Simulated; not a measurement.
# TiI3 (ReO3 type): one cell, many starting occupations, part 4 of 4

Aim: start the open shells of TiI3 (ReO3 type) from different occupation matrices at one fixed cell, and see in which states the SCF ends. Cell and atoms stay fixed. The start comes from a prototype table, not from a measured structure.

DFT PBE+U (U_eff = 4 eV on Ti d), plane waves, PAW. Earlier steps stand in the parts before.

### Step 5. Random orbitals: drawn by pairs, first filling

input.yaml reads:

```yaml
crystal:
  lattice:
    - [5.77801435, 0.0, 0.0]
    - [0.0, 5.77801435, 0.0]
    - [0.0, 0.0, 5.77801435]
  atoms:
    - { symbol: Ti, position: [0.0, 0.0, 0.0], spin: 1.0 }
    - { symbol: I, position: [0.5, 0.0, 0.0] }
    - { symbol: I, position: [0.0, 0.0, 0.5] }
    - { symbol: I, position: [0.0, 0.5, 0.0] }
basis:
  ecutwfc: 420
  ecutrho_ratio: 4
kpoints:
  mp_grid: { grid: [4, 4, 4] }
hamiltonian:
  xc: pbe
  hubbard:
    sites:
      - { site: 0, l: d, u_eff: 4.0, starting_ns: [{ spin: up, occupation_matrix: s0up }, { spin: down, occupation_matrix: s0down }] }
    occupation_matrices:
      s0up:
        matrix:
          - [0.02, 0.0, 0.0, 0.0, 0.0]
          - [0.0, 0.02, 0.0, 0.0, 0.0]
          - [0.0, 0.0, 0.02, 0.0, 0.0]
          - [0.0, 0.0, 0.0, 0.73413, -0.41042]
          - [0.0, 0.0, 0.0, -0.41042, 0.25587]
      s0down:
        matrix:
          - [0.02, 0.0, 0.0, 0.0, 0.0]
          - [0.0, 0.02, 0.0, 0.0, 0.0]
          - [0.0, 0.0, 0.02, 0.0, 0.0]
          - [0.0, 0.0, 0.0, 0.02, 0.0]
          - [0.0, 0.0, 0.0, 0.0, 0.02]
    ns_hold: { iters: 12 }
scf:
  occupations: { method: gaussian, width: 0.05 }
  lower_state_search: "off"
  max_iter: 150
output:
  forces: true
  stress: true
  eigenvalues: true
  populations: true
  hubbard: { sites: [{ site: 0, l: d }] }
magnetization:
  spin_polarized: true
```

The typed matrices are held for 12 cycles.

The run is started by

```sh
$ dft run input.yaml --threads 2 --pin off --max-ram 3072MiB --backend cpu --events-out ev --progress --plain --runs-dir out
```

Output:

```text
Warning: crystal.symmetry: narrowed to the stabiliser of the occupation matrices — unitary ops 48 → 8; lowered by the specified shell (site 0, l: d); largest admitted image defect 6.7e-16, smallest excluded 5.4e-1 — at a splitting's scale: the group the occupation matrices' own texture admits
Warning: RAYON_NUM_THREADS=2 ignored (pool sized by the plan → 2); use --threads N
Ti: projections on atomic orbitals take those of the free atom [Ne] 3s2 3p6 3d2 4s2, of charge +0.00 (hamiltonian.pseudopotentials.projection_atoms); the dataset's partial waves leave at most 4.1e-7 of an orbital's norm unspanned inside its sphere
I: projections on atomic orbitals take those of the free atom [Kr] 4d10 5s2 5p5, of charge +0.00 (hamiltonian.pseudopotentials.projection_atoms); the dataset's partial waves leave at most 9.4e-6 of an orbital's norm unspanned inside its sphere
Engine: dft, aarch64-unknown-linux-gnu
Pseudopotentials: kind: paw
Pseudopotential: Ti, paw, valence charge 12, recommended cutoff 420 eV (normal), Ti.paw
Pseudopotential: I, paw, valence charge 17, recommended cutoff 420 eV (normal), I.paw
Functional definition: PBE
  parameter kappa = 0.804
  parameter beta = 0.06672455060314922
  exchange = pbe_x(kappa = kappa, mu = beta*pi^2/3)
  correlation = pbe_c(beta = beta)
Crystal: 4 atoms, lattice volume = 192.902 Å³
Basis set: ecut = 420 eV, 3791 PW (Γ), exchange–correlation on 80×80×80 points (8 copies of the dense FFT grid, shifted against one another)
Bands: 39, of which v1, the nominal top of the filled ones, is band 32 counted from 1 (31 counted from 0)
Symmetry: 8 space group operations
k-points: 18 of 64
Non-local potential: Ti, projectors of the file, l = 0: 3, l = 1: 2, l = 2: 3, l = 3: 1
Non-local potential: I, projectors of the file, l = 0: 2, l = 1: 2, l = 2: 2, l = 3: 2
PAW form: soft (Blöchl's): semilocal exchange-correlation on the pseudo side does not see the compensation charge
PAW one-centre angular grid: Ti, 590 points (default); XC on 64 Gauss nodes
PAW one-centre angular grid: I, 590 points (default); XC on 64 Gauss nodes
Initial density: superposition of atomic densities (chi_scale 0.1, normalization cell, long waves kept (reshape's long-wave potential 0.01 eV rms))
Starting moments: Σ|m| = 1 μB on 1 of 4 sites
Initial wavefunctions: pseudopotential atomic-orbital guess
Functional: x = pbe(κ = 0.804, μ = 0.2195149727645171), c = pbe(β = 0.06672455060314922)
iter 1 solved again at ethr=1.46e-3 eV; its pass at ethr=3.10e-3 eV (dr2=9.18e-1 eV) is discarded
SCF iter   1: F=—  HF=-25036.937723 eV  |F-HF|=—  |Δ(HF+E_count)|=         —  Δρ=2.21e-2 (↑2.21e-2 ↓9.36e-3)  dr2=9.27e-1  dr2_m=1.84e-1  M=1.001 μB ∫|m|=1.253 μB  β_m=1.00  ethr=1.46e-3  ⟨swp⟩=1.1  Hψ=8527  notcnv=0
preconditioner: auto → Resta (q_TF=auto, 2.264 Å⁻¹)  ε∞=4.4  [insulator: Δε(μ)=0.175 eV  Ē_g=7.291 eV  σ=0.050 eV  W_gap=0.99  n_scr=32 (ndim 8)  ℏωp=13.4 eV  f_vac=0.269  D(μ)=0.16/eV (n_scr^D=0)  ε∞_Penn≈4.4]
spin=Collinear: Resta preconditioning applied to the charge; magnetization (m = ρ↑ − ρ↓) channel mixes plain (no charge-response kernel on spin).
SCF iter   2: F=—  HF=-25036.965959 eV  |F-HF|=—  |Δ(HF+E_count)|=   2.82e-2  Δρ=1.13e-2 (↑1.13e-2 ↓7.32e-3)  dr2=3.07e-1  dr2_m=1.24e-2  M=1.000 μB ∫|m|=1.201 μB  β_m=1.00  ethr=1.46e-3  ⟨swp⟩=2.8  Hψ=2265  notcnv=0
SCF iter   3: F=—  HF=-25036.967155 eV  |F-HF|=—  |Δ(HF+E_count)|=   1.20e-3  Δρ=6.66e-3 (↑6.66e-3 ↓5.23e-3)  dr2=1.30e-1  dr2_m=1.98e-3  M=1.000 μB ∫|m|=1.194 μB  β_m=1.00  ethr=4.88e-4  ⟨swp⟩=2.1  Hψ=1694  notcnv=0  defer=13
SCF iter   4: F=—  HF=-25036.980282 eV  |F-HF|=—  |Δ(HF+E_count)|=   1.31e-2  Δρ=1.37e-3 (↑1.37e-3 ↓1.18e-3)  dr2=8.53e-3  dr2_m=7.79e-5  M=1.000 μB ∫|m|=1.199 μB  β_m=1.00  ethr=2.07e-4  ⟨swp⟩=3.6  Hψ=2932  notcnv=0  defer=23
SCF iter   5: F=—  HF=-25036.993474 eV  |F-HF|=—  |Δ(HF+E_count)|=   1.32e-2  Δρ=6.11e-4 (↑6.11e-4 ↓4.38e-4)  dr2=3.14e-3  dr2_m=3.84e-5  M=1.000 μB ∫|m|=1.188 μB  β_m=0.30  ethr=1.35e-5  ⟨swp⟩=2.0  Hψ=2902  notcnv=0  defer=40
SCF iter   6: F=—  HF=-25036.999982 eV  |F-HF|=—  |Δ(HF+E_count)|=   6.51e-3  Δρ=2.52e-4 (↑2.52e-4 ↓2.27e-4)  dr2=3.61e-4  dr2_m=1.28e-5  M=1.000 μB ∫|m|=1.188 μB  β_m=0.30  ethr=4.98e-6  ⟨swp⟩=2.2  Hψ=1921  notcnv=0  defer=40
SCF iter   7: F=—  HF=-25037.003305 eV  |F-HF|=—  |Δ(HF+E_count)|=   3.32e-3  Δρ=2.21e-4 (↑2.21e-4 ↓1.95e-4)  dr2=5.13e-4  dr2_m=7.42e-6  M=1.000 μB ∫|m|=1.189 μB  β_m=1.00  ethr=5.73e-7  ⟨swp⟩=2.1  Hψ=2518  notcnv=0  defer=40
SCF iter   8: F=—  HF=-25037.004801 eV  |F-HF|=—  |Δ(HF+E_count)|=   1.50e-3  Δρ=9.88e-5 (↑9.88e-5 ↓6.90e-5)  dr2=2.72e-5  dr2_m=3.68e-6  M=1.000 μB ∫|m|=1.185 μB  β_m=0.30  ethr=5.73e-7  ⟨swp⟩=2.0  Hψ=2318  notcnv=0  defer=40
SCF iter   9: F=—  HF=-25037.005592 eV  |F-HF|=—  |Δ(HF+E_count)|=   7.91e-4  Δρ=9.55e-5 (↑9.55e-5 ↓5.31e-5)  dr2=3.16e-5  dr2_m=5.46e-6  M=1.000 μB ∫|m|=1.183 μB  β_m=0.30  ethr=4.32e-8  ⟨swp⟩=2.0  Hψ=2455  notcnv=0  defer=40
[... 1 line left out ...]
spin-set hold released at iteration 9 (site moments contracting): the magnetisation degrees of freedom join the quasi-Newton model from the next iteration; the mixer history was flushed
[... 24 lines left out ...]
SCF iter  33: F=—  HF=-25037.850234 eV  |F-HF|=—  |Δ(HF+E_count)|=   1.34e-2  Δρ=1.03e-3 (↑1.03e-3 ↓1.40e-4)  dr2=4.57e-4  dr2_m=4.91e-4  M=1.162 μB ∫|m|=1.840 μB  β_m=0.47  ethr=1.28e-10  ⟨swp⟩=5.3  Hψ=4939  notcnv=0  defer=87
SCF iter  34: F=—  HF=-25037.862021 eV  |F-HF|=—  |Δ(HF+E_count)|=   1.18e-2  Δρ=3.17e-4 (↑3.17e-4 ↓1.22e-4)  dr2=3.00e-4  dr2_m=3.76e-5  M=1.166 μB ∫|m|=1.832 μB  β_m=0.73  ethr=1.28e-10  ⟨swp⟩=5.6  Hψ=4842  notcnv=0  defer=87
SCF iter  35: F=—  HF=-25037.856927 eV  |F-HF|=—  |Δ(HF+E_count)|=   5.09e-3  Δρ=1.24e-3 (↑1.24e-3 ↓4.44e-5)  dr2=1.10e-3  dr2_m=6.83e-4  M=1.165 μB ∫|m|=1.821 μB  β_m=0.87  ethr=1.28e-10  ⟨swp⟩=5.6  Hψ=4939  notcnv=0  defer=87  recentre
SCF iter  36: F=—  HF=-25037.859980 eV  |F-HF|=—  |Δ(HF+E_count)|=   3.05e-3  Δρ=5.14e-4 (↑5.14e-4 ↓6.04e-5)  dr2=1.10e-4  dr2_m=1.21e-4  M=1.169 μB ∫|m|=1.838 μB  β_m=0.93  ethr=1.28e-10  ⟨swp⟩=5.6  Hψ=5594  notcnv=0  defer=87
SCF iter  37: F=—  HF=-25037.861693 eV  |F-HF|=—  |Δ(HF+E_count)|=   1.71e-3  Δρ=3.92e-4 (↑3.92e-4 ↓2.34e-5)  dr2=8.90e-5  dr2_m=6.91e-5  M=1.170 μB ∫|m|=1.840 μB  β_m=0.75  ethr=1.28e-10  ⟨swp⟩=4.6  Hψ=4163  notcnv=0  defer=87
SCF iter  38: F=—  HF=-25037.862934 eV  |F-HF|=—  |Δ(HF+E_count)|=   1.24e-3  Δρ=2.65e-4 (↑2.65e-4 ↓1.72e-5)  dr2=6.40e-5  dr2_m=3.11e-5  M=1.171 μB ∫|m|=1.839 μB  β_m=0.70  ethr=1.28e-10  ⟨swp⟩=4.7  Hψ=4036  notcnv=0  defer=87
SCF iter  39: F=—  HF=-25037.863594 eV  |F-HF|=—  |Δ(HF+E_count)|=   6.60e-4  Δρ=7.13e-5 (↑7.13e-5 ↓8.36e-6)  dr2=4.71e-6  dr2_m=2.33e-6  M=1.170 μB ∫|m|=1.836 μB  β_m=0.85  ethr=1.28e-10  ⟨swp⟩=4.8  Hψ=4049  notcnv=0  defer=87
SCF iter  40: F=—  HF=-25037.863643 eV  |F-HF|=—  |Δ(HF+E_count)|=   4.92e-5  Δρ=1.47e-5 (↑1.47e-5 ↓2.56e-6)  dr2=3.01e-7  dr2_m=1.14e-7  M=1.170 μB ∫|m|=1.836 μB  β_m=0.92  ethr=1.28e-10  ⟨swp⟩=3.9  Hψ=3450  notcnv=0  defer=87
SCF iter  41: F=—  HF=-25037.863644 eV  |F-HF|=—  |Δ(HF+E_count)|=   1.21e-6  Δρ=7.69e-6 (↑7.69e-6 ↓1.27e-6)  dr2=1.17e-7  dr2_m=3.10e-8  M=1.170 μB ∫|m|=1.836 μB  β_m=0.96  ethr=1.28e-10  ⟨swp⟩=3.3  Hψ=2823  notcnv=0  defer=87
SCF iter  42: F=-25037.863644 eV  HF=-25037.863644 eV  |F-HF|=3.44e-9  |Δ(HF+E_count)|=   1.17e-7  Δρ=1.33e-6 (↑1.33e-6 ↓5.70e-7)  dr2=2.19e-9  dr2_m=1.01e-9  M=1.170 μB ∫|m|=1.836 μB  ethr=1.28e-10  ⟨swp⟩=12.4  Hψ=6049  notcnv=0
WARN: hamiltonian.hubbard: on 1 of 2 specified blocks the occupation matrix of this SCF's result fails the test of the specified filling. At site 0 ↑ (sites count from 0 in the list of atoms of the cell that this SCF solves) the least filled combination of the orbitals specified full has occupation 0.382, and the fullest combination of the orbitals specified empty has occupation 0.793; the filling counts as kept where the first is at least 0.75 and exceeds the second by more than 0.25. The state of this SCF's result may not hold the specified filling, though these bounds can also misjudge a state that does. This warning does not say which state is lower in energy, or whether the specified filling is a self-consistent state at all; see hamiltonian.hubbard.sites[].starting_ns, Limitations, and scf.initial_density.shell_occupations in the input reference
SCF 1 converged in 42 iterations: F = -25037.863644 eV  dr2 = 2.19e-9
SCF converged after 42 iterations
Magnetization: 1.1699 μB (32.0850 up, 30.9150 down)
Absolute magnetization: 1.8349 μB (∫|ρ↑−ρ↓|, with the PAW one-centre terms)
Spin contamination: 0.2025 ħ² per cell (⟨S²⟩ above its minimum at these occupations)
Per-site moments (μB) at R_I (Å): [(1.3275810637895569, 1.1917154596875), (-0.05551558553847937, 1.1917154596875), (-0.12844168925189975, 1.1917154596875), (-0.055515585538479954, 1.1917154596875)]
Free energy (F): -25037.863644 eV
Harris-Foulkes:  -25037.863644 eV  (|F-HF|=3.44e-9)
Internal energy: -25037.861691 eV  (E = F + TS)
E sigma→0 (E₀):  -25037.862668 eV
Entropy (-TS):   -0.001953 eV (-0.488 meV/atom)
Fermi energy:    2.812343 eV
--- Per-component energies (eV) ---
  E_band       = -1566.297933
  E_kinetic    = 832.532038
  E_local      = -9100.607676  (includes V_loc(G=0)·N_el)
  E_nonlocal   = -260.843774
  E_hartree    = 4444.673729
  E_xc         = -478.300093
  E_vxc        = -503.086508  (∫ρ·V_xc dr)
  E_hubbard    = 1.927522  (on-site DFT+U / exact-exchange correction)
  E_vhub       = -1.035530  (the Hubbard potential's part of the band-sum identity)
  E_paw        = -15497.912780  (= ΣΔE_a)
  E_vpaw       = -1422.600465  (= ΣTr[D̂ρ^β])
  E_aug_tail   = 0.000090  (compensation charges beyond the density's cutoff)
  E_ewald      = -4979.330747
  E_smearing   = -0.001953  (= −TS)
  E_closure    = -0.000000  (closes the sum)
  Σ components = -25037.863644   (vs F -25037.863644, Δ=0.00e0)
--- Specified on-site occupations, and those of the state reported ---
  electrons in the specified blocks: 1.1500 specified, 2.4453 found
  site 0 (l=d) ↑: largest change of an orbital's occupation 0.8591; electrons 1.0500 specified, 1.9679 found; spectral distance 0.6297
  site 0 (l=d) ↓: largest change of an orbital's occupation 0.1391; electrons 0.1000 specified, 0.4773 found; spectral distance 0.1994
--- Forces (eV/Å), atoms counted from 1 ---
  atom   1  Ti    -0.00000000     0.00000000     0.00000000
  atom   2  I      0.00000000    -0.00000000     0.00000000
  atom   3  I     -0.00000000     0.00000000     0.00000000
  atom   4  I      0.00000000    -0.00000000     0.00000000
  max |Σ_I F_I| component: 4.18e-29 eV/Å
--- Stress (GPa, compression-positive) ---
        0.137275       0.000008       0.000000
       -0.000008       0.137275       0.000000
        0.000000       0.000000       0.064117
  P = ⅓ Tr σ = 0.1129 GPa (1.129 kbar)
--- Band table (eV; the first three rows and the last of 36) ---
  k-point 0 ↑: bands = ["-55.6802", "-41.4181", "-41.3608", "-41.3608", "-41.2215", "-41.2214", "-41.1640", "-41.1632", "-41.1205", "-41.1205", "-41.1093", "-41.1072", "-41.0011", "-41.0011", "-41.0008", "-41.0003", "-32.0797", "-31.8188", "-31.8188", "-9.3178", "-8.6416", "-8.4329", "-0.3663", "-0.2479", "-0.2479", "0.1840", "2.0271", "2.0271", "2.0371", "2.1034", "2.3238", "2.3601", "2.3601", "4.2765", "4.2765", "4.5669", "5.1577", "7.6369", "9.5423"]
  k-point 1 ↑: bands = ["-55.6802", "-41.4184", "-41.3609", "-41.3609", "-41.2215", "-41.2215", "-41.1640", "-41.1632", "-41.1205", "-41.1205", "-41.1093", "-41.1072", "-41.0011", "-41.0011", "-41.0008", "-41.0003", "-32.0792", "-31.8187", "-31.8187", "-9.2086", "-8.7139", "-8.4307", "-0.7642", "-0.1339", "-0.1339", "0.1860", "1.5355", "1.7184", "1.7184", "2.0164", "2.3052", "2.3052", "2.8063", "4.5699", "4.5909", "4.5909", "6.1869", "8.2151", "9.6826"]
  k-point 2 ↑: bands = ["-55.6802", "-41.4186", "-41.3609", "-41.3609", "-41.2215", "-41.2214", "-41.1640", "-41.1632", "-41.1205", "-41.1205", "-41.1093", "-41.1072", "-41.0011", "-41.0011", "-41.0008", "-41.0003", "-32.0786", "-31.8187", "-31.8187", "-9.0276", "-8.8567", "-8.4285", "-1.1044", "0.0151", "0.0151", "0.1880", "1.3149", "1.3852", "1.3852", "1.9339", "2.2963", "2.2963", "2.9688", "4.5726", "4.8452", "4.8452", "8.1531", "9.0125", "9.0203"]
  k-point 17 ↓: bands = ["-54.4166", "-41.4496", "-41.3888", "-41.3888", "-41.2356", "-41.2354", "-41.1787", "-41.1787", "-41.1376", "-41.1373", "-41.1158", "-41.1158", "-41.0077", "-41.0075", "-41.0064", "-41.0064", "-31.1031", "-30.4178", "-30.4178", "-8.9619", "-8.7016", "-8.7016", "-1.9739", "0.4136", "0.4136", "0.5579", "0.6210", "0.6580", "2.7836", "2.7836", "2.9583", "5.7238", "5.7238", "6.7970", "7.1942", "7.2740", "7.9932", "8.0014", "8.1275"]
Occupation matrices written to <dir>
--- Löwdin populations: 4 sites ---
  site symbol       q [e]    m [muB]
     0     Ti     10.9864     1.5152
     1      I     17.3057    -0.0807
     2      I     17.2473    -0.2027
     3      I     17.3057    -0.0807
  spilling = 0.002457 (of n_electrons = 63.000000)
--- Occupation matrices: 1 shell (run DFT+U table (all-electron-ortho-atomic); ε = 6.52e-3) ---
  Ti0 d_3D: site group Oh (m-3m)
  Ti0 d_3D up     Tr n = 1.9679  λ = 0.086 0.086 0.180 0.622 0.996  [2× xz 0.50 (T2g 1.00) T2g(1.00) | x2-y2 1.00 (Eg 1.00) Eg(1.00) | z2 1.00 (Eg 1.00) Eg(1.00) | xy 1.00 (T2g 1.00) T2g(1.00)]
  Ti0 d_3D dn     Tr n = 0.4773  λ = 0.048 0.062 0.062 0.147 0.159  [xy 1.00 (T2g 1.00) T2g(1.00) | 2× xz 0.50 (T2g 1.00) T2g(1.00) | z2 1.00 (Eg 1.00) Eg(1.00) | x2-y2 1.00 (Eg 1.00) Eg(1.00)]
  specified occupation → Ti0 d_3D up: matrix, ‖Δ‖_F = 1.2499, Tr Δ = -0.9179, displaced = 1.1326, d_λ = 0.6297; orbital distance = 1.2262
  specified occupation → Ti0 d_3D dn: matrix, ‖Δ‖_F = 0.1994, Tr Δ = -0.3773, displaced = 0.1887, d_λ = 0.1994; orbital distance = 0.0000
  Tr n, λ and their labels are of the run-group-symmetrised matrices; stabiliser: 16 of 96 elements of G0×{1,Θ} (closed), max defect 2.1e-4 at τ = 1.4e-3
```

It took 54 s on 2 threads of Arm Neoverse V2, shared host; peak memory 0.62 GiB.

It ends with no gap, pressure 0.1 GPa, moments in spheres Ti 1.33; I -0.06, -0.13 μB, largest force component 0.00 eV/Å, 8 symmetry operations imposed. The program reports that the typed filling wasn't kept.

The shells' filling, with natural orbitals sorted by occupation:

| shell | channel | electrons | over 0.8 | 0.2 to 0.8 | under 0.2 |
| --- | --- | --- | --- | --- | --- |
| Ti 3d (atom 1) | up | 1.97 | 1 | 1 | 3 |
| Ti 3d (atom 1) | down | 0.48 | 0 | 0 | 5 |

### Step 6. Results

This closing draws on all 4 parts.

Energies count from the lowest free state and have the smearing extrapolated to zero.

| start | energy (meV/atom) | gap (eV) | pressure (GPa) | largest moment (μB) | SCF cycles | time |
| --- | --- | --- | --- | --- | --- | --- |
| random orbitals: single harmonics, first filling | 0.0 | metal | 0.1 | 1.33 | 55 | 2.2 min |
| natural orbitals of the symmetric run, filled by rank | 0.0 | metal | 0.1 | 1.33 | 53 | 1.9 min |
| random orbitals: drawn by pairs, first filling | 0.0 | metal | 0.1 | 1.33 | 42 | 54 s |
| from atoms, symmetry kept, no search | 170.2 | metal | -0.4 | 1.42 | 32 | 17 s |

The 4 free runs end at 2 energies more than 1 meV/atom apart (states closer than that can still differ), spread over 170 meV/atom; the lowest came from «random orbitals: single harmonics, first filling» and 2 more starts. The plain start from atoms with symmetry kept ends 170 meV/atom above the lowest. The lowest state found need not be the ground state, and the geometry wasn't relaxed for any of them.
